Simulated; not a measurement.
# Cr2CoO4 (Cochromite): the cost of one run

Computed with an electronic-structure code (DFT PBE+U (U_eff = 3.7 eV on Cr 3d, 3.3 eV on Co 3d), scalar-relativistic, plane waves, PAW, unless a step's input says otherwise).

## 1. The starting structure

Symmetry: Fd-3m, No. 227, cubic system. Conventional cell: a = 8.335 Å, b = 8.335 Å, c = 8.335 Å, α = 90.00°, β = 90.00°, γ = 90.00°. Cr (site symmetry -3m) is surrounded by 6 O at 2.00 Å. Co (site symmetry -43m) has 4 O at 1.96 Å as nearest neighbours. O (site symmetry 3m) has 1 Co at 1.96 Å and 3 Cr at 2.00 Å as nearest neighbours.

Coordinates:

```
CELL_PARAMETERS angstrom
0.00000 4.16730 4.16730
4.16730 0.00000 4.16730
4.16730 4.16730 0.00000
ATOMIC_POSITIONS crystal
Cr 0.12500 0.12500 0.12500
Cr 0.62500 0.12500 0.12500
Cr 0.12500 0.12500 0.62500
Cr 0.12500 0.62500 0.12500
Co 0.75000 0.75000 0.75000
Co 0.50000 0.50000 0.50000
O 0.88600 0.88600 0.88600
O 0.90800 0.36400 0.36400
O 0.88600 0.88600 0.34200
O 0.36400 0.90800 0.36400
O 0.34200 0.88600 0.88600
O 0.36400 0.36400 0.36400
O 0.88600 0.34200 0.88600
O 0.36400 0.36400 0.90800
```

The moments start at Cr 3.00; Co 3.00 μB.

## 2. First run, at the start cell

input.yaml

```yaml
crystal:
  lattice:
    - [0.0, 4.1673, 4.1673]
    - [4.1673, 0.0, 4.1673]
    - [4.1673, 4.1673, 0.0]
  atoms:
    - { symbol: Cr, position: [0.125, 0.125, 0.125], spin: 3.0 }
    - { symbol: Cr, position: [0.625, 0.125, 0.125], spin: 3.0 }
    - { symbol: Cr, position: [0.125, 0.125, 0.625], spin: 3.0 }
    - { symbol: Cr, position: [0.125, 0.625, 0.125], spin: 3.0 }
    - { symbol: Co, position: [0.75, 0.75, 0.75], spin: 3.0 }
    - { symbol: Co, position: [0.5, 0.5, 0.5], spin: 3.0 }
    - { symbol: O, position: [0.886, 0.886, 0.886] }
    - { symbol: O, position: [0.908, 0.364, 0.364] }
    - { symbol: O, position: [0.886, 0.886, 0.342] }
    - { symbol: O, position: [0.364, 0.908, 0.364] }
    - { symbol: O, position: [0.342, 0.886, 0.886] }
    - { symbol: O, position: [0.364, 0.364, 0.364] }
    - { symbol: O, position: [0.886, 0.342, 0.886] }
    - { symbol: O, position: [0.364, 0.364, 0.908] }
basis:
  ecutwfc: 420
  ecutrho_ratio: 4
kpoints:
  mp_grid: { grid: [3, 3, 3] }
hamiltonian:
  xc: pbe
  hubbard:
    sites:
      - { species: Cr, l: d, u_eff: 3.7 }
      - { species: Co, l: d, u_eff: 3.3 }
scf:
  occupations: { method: gaussian, width: 0.05 }
output:
  forces: true
  stress: true
  eigenvalues: true
  populations: true
  hubbard: { sites: [{ species: Cr, l: d }, { species: Co, l: d }] }
magnetization:
  spin_polarized: true
```

On the command line:

```bash
dft run input.yaml --threads 8 --pin off --max-ram 22528MiB --backend cpu --events-out ev --progress --plain --runs-dir out
```

Q: Estimate wall time and peak memory on 8 threads of Intel Xeon Platinum 8259CL at 2.50GHz (Skylake/Cascade Lake), shared host.

About 12 s, with a peak of 1 GiB.
